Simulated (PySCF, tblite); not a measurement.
# C4H12GaNSi2: geometry, infrared bands and NMR shifts

Wanted: the infrared bands and NMR shifts of C4H12GaNSi2 (`C#C[SiH2][N]([SiH3])[GaH][CH2]C`), by calculation.

The runs use tblite 0.8.0 and PySCF 2.14.0, with density-fitted response routines of our own; the level of theory stands in each step. All values are computed, except where a source is named. Atoms count from 0, in the outputs and in this text.

### 1 Starting geometry

20 atoms, charge 0, multiplicity 1; geometry from: force field or distance geometry start.

Bonds of the start (Å): C0–C1 1.21, C1–Si2 1.85, Si2–N3 1.79, N3–Si4 1.80, N3–Ga5 1.92, Ga5–C6 2.05, C6–C7 1.54, C0–H8 1.06, Si2–H9 1.45, Si2–H10 1.47, Si4–H11 1.47, Si4–H12 1.46, Si4–H13 1.47, Ga5–H14 1.64, C6–H15 1.09, C6–H16 1.13, C7–H17 1.09, C7–H18 1.11, C7–H19 1.10.

### 2 Geometry optimisation with GFN2-xTB

The job: settings as JSON, then the geometry in Å.

```
{"job": {"kind": "relax", "xc": "GFN2-xTB", "basis": "xTB"}, "charge": 0, "multiplicity": 1}
C     -2.132400     2.441300    -1.207500
C     -2.292800     1.477700    -0.497600
Si    -2.486400    -0.003300     0.585600
N     -0.957400    -0.925900     0.480200
Si    -1.256300    -2.275200    -0.670600
Ga     0.367600     0.395800     0.048400
C      2.272600     0.580400    -0.676200
C      3.151000     0.113800     0.493400
H     -2.012000     3.296600    -1.818600
H     -2.745100     0.426200     1.949500
H     -3.612200    -0.821700     0.117700
H     -0.701200    -1.872800    -1.973300
H     -2.697800    -2.505000    -0.673700
H     -0.484100    -3.447500    -0.231700
H      0.550100     1.298600     1.406000
H      2.563200     0.086200    -1.598800
H      2.440200     1.691500    -0.758600
H      2.468800    -0.331500     1.222300
H      3.879400    -0.595800     0.059300
H      3.679600     0.981300     0.921700
```

Run with:

```
OMP_NUM_THREADS=1 python probes_run.py task.json out
```

One launch serves the whole session: the jobs run in the order shown.

What it wrote:

```text
step      E/eV     max force
  0    -603.45704    1.810
  1    -603.57976    1.133
  2    -603.59916    4.111
  3    -603.72048    0.838
  4    -603.76728    0.699
  5    -603.84979    0.803
  6    -603.87803    0.384
  7    -603.91168    0.429
  8    -603.93935    0.522
  9    -603.96741    0.407
 10    -603.99544    0.371
 11    -604.02611    0.408
 12    -604.06042    0.495
 13    -604.09493    0.537
 14    -604.12022    0.381
 15    -604.13540    0.329
 16    -604.14587    0.248
 17    -604.15451    0.222
 18    -604.16330    0.239
 19    -604.17208    0.283
 20    -604.17863    0.227
 21    -604.18247    0.131
 22    -604.18498    0.111
 23    -604.18738    0.128
 24    -604.19031    0.132
 25    -604.19386    0.162
 26    -604.19779    0.200
 27    -604.20198    0.190
 28    -604.20686    0.166
 29    -604.21250    0.200
 30    -604.21851    0.208
 31    -604.22467    0.160
 32    -604.23054    0.178
 33    -604.23633    0.209
 34    -604.24324    0.223
 35    -604.25116    0.237
 36    -604.25931    0.214
 37    -604.26773    0.249
 38    -604.27600    0.273
 39    -604.27876    0.503
 40    -604.29309    0.272
 41    -604.30366    0.221
 42    -604.31680    0.242
 43    -604.32279    0.244
 44    -604.33210    0.198
 45    -604.33961    0.198
 46    -604.34443    0.172
 47    -604.34872    0.166
 48    -604.35431    0.184
 49    -604.36187    0.278
 50    -604.37061    0.359
 51    -604.37767    0.288
 52    -604.38247    0.149
 53    -604.38553    0.131
 54    -604.38870    0.215
 55    -604.39241    0.219
 56    -604.39613    0.110
 57    -604.39768    0.100
 58    -604.39916    0.090
 59    -604.40083    0.144
 60    -604.40258    0.131
 61    -604.40377    0.078
 62    -604.40455    0.062
 63    -604.40536    0.075
 64    -604.40642    0.100
 65    -604.40759    0.086
 66    -604.40855    0.069
 67    -604.40931    0.081
 68    -604.41012    0.069
 69    -604.41110    0.091
 70    -604.41216    0.104
 71    -604.41322    0.100
 72    -604.41434    0.111
 73    -604.41582    0.091
 74    -604.41791    0.125
 75    -604.42039    0.103
 76    -604.42248    0.082
 77    -604.42419    0.111
 78    -604.42579    0.125
 79    -604.42757    0.134
 80    -604.42921    0.076
 81    -604.43083    0.062
 82    -604.43126    0.072
 83    -604.43216    0.070
 84    -604.43290    0.073
 85    -604.43379    0.072
 86    -604.43461    0.067
 87    -604.43550    0.071
 88    -604.43661    0.075
 89    -604.43810    0.099
 90    -604.43983    0.116
 91    -604.44111    0.098
 92    -604.44264    0.071
 93    -604.44384    0.074
 94    -604.44489    0.069
 95    -604.44605    0.070
 96    -604.44740    0.082
 97    -604.44865    0.077
 98    -604.45028    0.089
 99    -604.45211    0.099
100    -604.45388    0.097
101    -604.45542    0.127
102    -604.45644    0.205
103    -604.45842    0.085
104    -604.45996    0.073
105    -604.46110    0.062
106    -604.46191    0.119
107    -604.46280    0.093
108    -604.46407    0.079
109    -604.46524    0.088
110    -604.46595    0.083
111    -604.46665    0.066
112    -604.46737    0.058
113    -604.46811    0.063
114    -604.46924    0.094
115    -604.47055    0.105
116    -604.47202    0.085
117    -604.47285    0.110
118    -604.47481    0.111
119    -604.47652    0.112
120    -604.48060    0.168
121    -604.48261    0.086
122    -604.48466    0.101
123    -604.48618    0.103
124    -604.48774    0.102
125    -604.48968    0.099
126    -604.49222    0.134
127    -604.49507    0.161
128    -604.49801    0.102
129    -604.50082    0.094
130    -604.50234    0.103
131    -604.50384    0.123
132    -604.50517    0.234
133    -604.50695    0.245
134    -604.50894    0.217
135    -604.51076    0.126
136    -604.51178    0.153
137    -604.51257    0.089
138    -604.51303    0.051
139    -604.51332    0.044
140    -604.51356    0.035
141    -604.51390    0.040
142    -604.51436    0.061
143    -604.51504    0.062
144    -604.51562    0.054
145    -604.51598    0.048
146    -604.51621    0.051
147    -604.51647    0.065
148    -604.51694    0.059
149    -604.51752    0.061
150    -604.51823    0.048
151    -604.51891    0.060
152    -604.51956    0.140
153    -604.52003    0.088
154    -604.52060    0.040
155    -604.52108    0.045
156    -604.52132    0.052
157    -604.52164    0.034
158    -604.52191    0.033
159    -604.52221    0.040
160    -604.52241    0.032
161    -604.52258    0.026
162    -604.52271    0.026
163    -604.52282    0.020
164    -604.52290    0.021
165    -604.52297    0.020
166    -604.52305    0.034
167    -604.52315    0.027
168    -604.52325    0.037
169    -604.52334    0.023
170    -604.52342    0.019
171    -604.52353    0.023
172    -604.52368    0.031
173    -604.52387    0.033
174    -604.52404    0.034
175    -604.52419    0.031
176    -604.52431    0.022
177    -604.52441    0.024
178    -604.52452    0.020
179    -604.52463    0.028
180    -604.52471    0.027
181    -604.52478    0.019
182    -604.52483    0.017
183    -604.52487    0.014
184    -604.52491    0.016
185    -604.52495    0.014
186    -604.52499    0.014
187    -604.52503    0.016
188    -604.52507    0.015
189    -604.52511    0.012
190    -604.52514    0.013
191    -604.52519    0.015
192    -604.52524    0.013
193    -604.52528    0.017
194    -604.52533    0.017
195    -604.52536    0.013
196    -604.52539    0.013
197    -604.52542    0.013
198    -604.52547    0.022
199    -604.52554    0.029
200    -604.52564    0.028
201    -604.52574    0.024
202    -604.52583    0.022
203    -604.52592    0.020
204    -604.52601    0.021
205    -604.52609    0.020
206    -604.52616    0.018
207    -604.52624    0.016
208    -604.52632    0.018
209    -604.52641    0.018
210    -604.52648    0.020
211    -604.52655    0.022
212    -604.52664    0.021
213    -604.52675    0.025
214    -604.52686    0.024
215    -604.52694    0.022
216    -604.52699    0.018
217    -604.52704    0.017
218    -604.52709    0.019
219    -604.52715    0.019
220    -604.52722    0.021
221    -604.52730    0.021
222    -604.52738    0.026
223    -604.52747    0.023
224    -604.52756    0.020
225    -604.52765    0.019
226    -604.52774    0.025
227    -604.52787    0.033
228    -604.52799    0.033
229    -604.52809    0.033
230    -604.52820    0.022
231    -604.52831    0.022
232    -604.52839    0.023
233    -604.52848    0.022
234    -604.52855    0.018
235    -604.52861    0.017
236    -604.52866    0.016
237    -604.52873    0.022
238    -604.52882    0.026
239    -604.52894    0.033
240    -604.52914    0.032
241    -604.52939    0.043
242    -604.52969    0.047
243    -604.53002    0.041
244    -604.53032    0.039
245    -604.53058    0.047
246    -604.53082    0.042
247    -604.53103    0.043
248    -604.53119    0.070
249    -604.53146    0.041
250    -604.53170    0.033
251    -604.53189    0.046
252    -604.53202    0.045
253    -604.53218    0.054
254    -604.53231    0.034
255    -604.53249    0.036
256    -604.53261    0.042
257    -604.53274    0.046
258    -604.53294    0.030
259    -604.53312    0.040
260    -604.53342    0.048
261    -604.53368    0.041
262    -604.53381    0.038
263    -604.53395    0.037
264    -604.53410    0.027
265    -604.53421    0.026
266    -604.53431    0.022
267    -604.53440    0.022
268    -604.53447    0.014
269    -604.53451    0.014
270    -604.53454    0.017
271    -604.53458    0.016
272    -604.53461    0.013
273    -604.53464    0.012
274    -604.53466    0.008
```

Hardware: 1 thread of Arm Neoverse N1, shared host.

Relaxation path: (not every step is listed)

| step | energy from step 0 (eV) | largest force (eV/Å) |
| --- | --- | --- |
| 0 | 0.0000 | 1.8098 |
| 1 | -0.1227 | 1.1329 |
| 2 | -0.1421 | 4.1108 |
| 3 | -0.2634 | 0.8377 |
| 4 | -0.3102 | 0.6988 |
| 5 | -0.3927 | 0.8030 |
| 6 | -0.4210 | 0.3836 |
| 7 | -0.4546 | 0.4293 |
| 8 | -0.4823 | 0.5221 |
| 34 | -0.7862 | 0.2231 |
| 60 | -0.9455 | 0.1311 |
| 86 | -0.9776 | 0.0674 |
| 112 | -1.0103 | 0.0579 |
| 138 | -1.0560 | 0.0510 |
| 164 | -1.0659 | 0.0211 |
| 190 | -1.0681 | 0.0133 |
| 216 | -1.0699 | 0.0177 |
| 242 | -1.0726 | 0.0474 |
| 268 | -1.0774 | 0.0142 |
| 269 | -1.0775 | 0.0139 |
| 270 | -1.0775 | 0.0175 |
| 271 | -1.0775 | 0.0162 |
| 272 | -1.0776 | 0.0126 |
| 273 | -1.0776 | 0.0116 |
| 274 | -1.0776 | 0.0083 |

Distances of close pairs at the start and the end, largest changes first:

| bond | before (Å) | after (Å) | change (Å) |
| --- | --- | --- | --- |
| Si2–N3 | 1.789 | 1.720 | -0.069 |
| N3–Si4 | 1.798 | 1.732 | -0.067 |
| Ga5–H14 | 1.641 | 1.576 | -0.065 |
| C1–Si2 | 1.845 | 1.879 | +0.034 |
| C6–H16 | 1.127 | 1.098 | -0.029 |
| C7–H18 | 1.106 | 1.091 | -0.015 |
| Si2–H9 | 1.453 | 1.468 | +0.014 |
| C7–H19 | 1.102 | 1.091 | -0.011 |

The final coordinates are the input of the step that follows.

### 3 Harmonic vibrations with GFN2-xTB

The job: settings as JSON, then the geometry in Å.

```
{"job": {"kind": "ir", "xc": "GFN2-xTB", "basis": "xTB"}, "charge": 0, "multiplicity": 1}
C     -0.865138     2.576733     0.017770
C     -1.695365     1.732248    -0.232409
Si    -2.602033     0.107002    -0.491002
N     -1.313130    -0.928687    -0.018317
Si    -1.396421    -2.658163    -0.049623
Ga     0.241668     0.088650     0.480212
C      1.846299     0.274928    -0.766741
C      3.024307     0.908901    -0.018763
H     -0.275704     3.439689     0.188139
H     -3.771521     0.067200     0.394712
H     -2.977172     0.009880    -1.908216
H     -1.509312    -3.130316    -1.438653
H     -2.574979    -3.104130     0.705240
H     -0.147784    -3.145626     0.560802
H      0.342772     0.365929     2.027910
H      2.144114    -0.697913    -1.176556
H      1.569936     0.896691    -1.628414
H      3.339372     0.269816     0.807507
H      3.878928     1.064248    -0.678495
H      2.736016     1.873599     0.402468
```

What it wrote:

```text
mode    cm-1     km/mol
  1      19.1      0.06
  2      26.4      0.23
  3      44.3      0.36
  4      64.7      1.50
  5      74.7      1.81
  6      82.7      2.67
  7     114.5      4.96
  8     127.7      2.14
  9     140.9      5.33
 10     171.4      0.04
 11     185.9      3.16
 12     208.2     13.64
 13     290.3     16.55
 14     338.6     21.62
 15     390.8     57.39
 16     474.5     81.30
 17     500.7     47.87
 18     515.9     37.02
 19     544.2    129.42
 20     569.0     69.82
 21     580.3    125.09
 22     605.0     20.30
 23     607.6     25.80
 24     665.4     47.75
 25     673.0     23.54
 26     702.6    356.96
 27     756.0    187.28
 28     772.8     51.55
 29     784.5    191.52
 30     786.8    298.40
 31     820.7    734.31
 32     914.7      1.97
 33     974.8     13.50
 34    1032.3    522.98
 35    1036.8     10.93
 36    1206.0     21.80
 37    1213.8      5.00
 38    1403.6      0.89
 39    1456.0     11.89
 40    1492.0      0.92
 41    1494.3      3.12
 42    1560.3    494.59
 43    2147.5     35.15
 44    2148.0    257.20
 45    2165.9    135.70
 46    2187.5    477.23
 47    2192.3    356.93
 48    2212.6    407.89
 49    2879.8     41.93
 50    2900.3     33.95
 51    2978.3     37.89
 52    2985.5     52.93
 53    2992.9     29.35
 54    3270.5      0.43
```

Hardware: 1 thread of Arm Neoverse N1, shared host.

Which atoms move in the most intense modes:

| cm⁻¹ | km/mol | atoms |
| --- | --- | --- |
| 703 | 357.0 | H10 31 %, H9 29 %, Si2 22 % |
| 787 | 298.4 | N3 40 %, H12 18 %, H11 17 % |
| 821 | 734.3 | H11 21 %, H12 20 %, H13 16 %, Si4 15 % |
| 1032 | 523.0 | N3 78 %, Si2 11 % |
| 1560 | 494.6 | H14 95 % |
| 2188 | 477.2 | H10 45 %, H9 24 %, H11 16 %, H12 12 % |
| 2192 | 356.9 | H12 71 %, H10 25 % |
| 2213 | 407.9 | H9 71 %, H10 18 % |

### 4 NMR shieldings: PBE0/pcSseg-1

The job, as its differences from that of step 3:

```diff
@@ -1,2 +1,2 @@
-{"job": {"kind": "ir", "xc": "GFN2-xTB", "basis": "xTB"}, "charge": 0, "multiplicity": 1}
+{"job": {"kind": "nmr", "xc": "PBE0", "basis": "pcSseg-1"}, "charge": 0, "multiplicity": 1}
 C     -0.865138     2.576733     0.017770
```

Method: GIAO PBE0/pcSseg-1 NMR shielding, non-relativistic, gas phase.

What it wrote:

```text
coarse grid: 75744 points
cycle   1  E = -2717.0523371792  dE = -4.737e-02  |g| = 1.132e+00  |ddm| = 4.201e+00
cycle   2  E = -2716.8748918168  dE =  1.774e-01  |g| = 1.468e+00  |ddm| = 1.766e+00
cycle   3  E = -2717.1950700561  dE = -3.202e-01  |g| = 2.473e-01  |ddm| = 1.251e+00
cycle   4  E = -2717.2076669988  dE = -1.260e-02  |g| = 9.303e-02  |ddm| = 2.711e-01
cycle   5  E = -2717.2091139545  dE = -1.447e-03  |g| = 3.494e-02  |ddm| = 8.032e-02
cycle   6  E = -2717.2094040882  dE = -2.901e-04  |g| = 9.044e-03  |ddm| = 2.897e-02
cycle   7  E = -2717.2094208764  dE = -1.679e-05  |g| = 2.126e-03  |ddm| = 8.795e-03
cycle   8  E = -2717.2094220718  dE = -1.195e-06  |g| = 4.592e-04  |ddm| = 2.578e-03
final grid: 157432 points
cycle   9  E = -2717.2094488592  dE = -8.552e-08  |g| = 5.267e-04  |ddm| = 2.730e-03
cycle  10  E = -2717.2094487771  dE =  8.211e-08  |g| = 7.763e-04  |ddm| = 1.105e-03
cycle  11  E = -2717.2094489258  dE = -1.488e-07  |g| = 1.439e-04  |ddm| = 6.633e-04
cycle  12  E = -2717.2094489310  dE = -5.193e-09  |g| = 2.185e-05  |ddm| = 1.118e-04
cycle  13  E = -2717.2094489311  dE = -1.037e-10  |g| = 9.866e-06  |ddm| = 2.664e-05
converged SCF energy = -2717.2094489311

GIAO shielding tensors (ppm)
atom      isotropic    diamagn.    paramagn.     s11        s22        s33       span
  0 C       81.635     260.832    -179.197     -1.231      7.692    238.444    239.675
  1 C       86.400     269.050    -182.650    -19.488      0.070    278.619    298.107
  2 Si     409.363     881.453    -472.089    349.388    412.749    465.951    116.563
  3 N      261.878     336.761     -74.883    244.297    259.716    281.622     37.325
  4 Si     405.784     880.448    -474.665    360.754    382.111    474.486    113.732
  5 Ga    1385.528    2643.365   -1257.836   1210.938   1273.458   1672.189    461.251
  6 C      170.678     255.277     -84.599    163.297    166.628    182.109     18.811
  7 C      173.550     246.594     -73.044    166.149    168.558    185.943     19.793
  8 H       29.213      33.177      -3.963     23.310     25.820     38.511     15.200
  9 H       26.402      28.222      -1.820     23.139     23.694     32.372      9.234
 10 H       26.420      28.868      -2.448     23.250     23.714     32.296      9.046
 11 H       26.783      29.345      -2.562     23.010     24.588     32.751      9.742
 12 H       26.824      28.577      -1.753     22.989     24.617     32.866      9.876
 13 H       27.007      30.430      -3.423     22.947     26.022     32.054      9.107
 14 H       25.840      31.634      -5.794     20.322     20.797     36.400     16.078
 15 H       30.653      33.901      -3.248     25.439     30.082     36.438     10.999
 16 H       30.656      34.614      -3.958     26.112     29.986     35.869      9.757
 17 H       30.381      30.230       0.151     25.651     28.765     36.726     11.074
 18 H       30.128      27.783       2.345     24.842     27.489     38.052     13.210
 19 H       30.588      31.190      -0.601     25.464     29.955     36.347     10.884
```

It took 100 s on 1 thread of Arm Neoverse N1, shared host; peak memory 1 GiB.

The references, computed at this level on geometries of the same kind, shield at (ppm): 1H TMS 31.72, 13C TMS 186.9, 29Si TMS 349.2, 15N NH3 267.7. Their shielding less the atom's gives the shift. The references are single molecules in the gas phase, so shifts against H2O, NH3, PH3, H3PO4 or CFCl3 are not on the usual liquid scales and can be off by tens of ppm. Atoms listed in one row are averaged.

| atoms | environment | σ (ppm) | δ (ppm) |
| --- | --- | --- | --- |
| C0 | terminal alkyne carbon | 81.6 | 105.3 |
| C1 | alkyne carbon | 86.4 | 100.5 |
| C6 | sp3 CH2 bonded to Ga | 170.7 | 16.2 |
| C7 | methyl carbon | 173.5 | 13.4 |
| H14 | hydrogen on a Ga bonded to C, N | 25.84 | 5.88 |
| H9, H10 | hydrogen on a silicon bonded to C, N | 26.41 | 5.31 |
| H11, H12, H13 | hydrogen on a silicon bonded to N | 26.87 | 4.85 |
| H8 | hydrogen on a terminal alkyne carbon | 29.21 | 2.50 |
| H17, H18, H19 | hydrogen on a methyl carbon | 30.37 | 1.35 |
| H15, H16 | hydrogen on an sp3 CH2 bonded to Ga | 30.65 | 1.06 |
| Si4 | silicon bonded to N, 3 H | 405.8 | -56.6 |
| Si2 | silicon bonded to C, N, 2 H | 409.4 | -60.2 |
| N3 | nitrogen bonded to Ga, 2 Si | 261.9 | 5.9 |
| Ga5 | Ga bonded to C, N, H | 1386 | – |

The run also stored atomic charges by several schemes (e):

| atoms | Mulliken | IAO | Hirshfeld | ESP fit |
| --- | --- | --- | --- | --- |
| C0 | -0.17 | -0.18 | -0.05 | -0.29 |
| C1 | -0.23 | -0.29 | -0.11 | -0.21 |
| Si2 | 0.87 | 0.92 | 0.38 | 0.70 |
| N3 | -1.15 | -1.01 | -0.40 | -0.77 |
| Si4 | 0.64 | 0.74 | 0.33 | 0.47 |
| Ga5 | 0.83 | 0.70 | 0.43 | 0.70 |
| C6 | -0.64 | -0.54 | -0.18 | -0.12 |
| C7 | -0.27 | -0.40 | -0.13 | -0.09 |

Mayer bond orders: C0–C1 2.50, C1–Si2 0.80, Si2–N3 1.04, N3–Si4 0.94, N3–Ga5 0.58, Ga5–C6 0.85, C6–C7 1.03.

### 5 What came out

| quantity | value |
| --- | --- |
| strongest single infrared mode (GFN2-xTB) | 821 cm⁻¹, 734 km/mol |
| zero-point energy (GFN2-xTB) | 82.2 kcal/mol |
| 13C shifts against TMS (PBE0/pcSseg-1) | 105.3, 100.5, 16.2, 13.4 ppm |
| 1H shifts against TMS (PBE0/pcSseg-1, means over atoms taken as alike) | 5.88, 5.31, 4.85, 2.50, 1.35, 1.06 ppm |
| 29Si shifts against TMS (PBE0/pcSseg-1) | -56.6, -60.2 ppm |
| 15N shifts against NH3 (PBE0/pcSseg-1) | 5.9 ppm |
| shieldings of Ga (PBE0/pcSseg-1) | Ga5 1385.5 ppm |

**Reading.** Over 274 steps the energy fell by 1.078 eV; of the close pairs, Si2–N3 changed most, 1.789 to 1.720 Å. No mode is imaginary among the 54: a minimum at this level. The strongest single mode, at 821 cm⁻¹, is spread over several atoms, H11, H12, H13, Si4 among them. GFN2-xTB is a fitted tight-binding method: band positions and strengths are rough. Its intensities can rank the bands wrongly. At PBE0/pcSseg-1: The widest tensor belongs to Ga5: span 461 ppm, with a paramagnetic part of -1258 ppm. Spin-orbit coupling is left out, which matters for shieldings and couplings at and beside the heavy atoms.
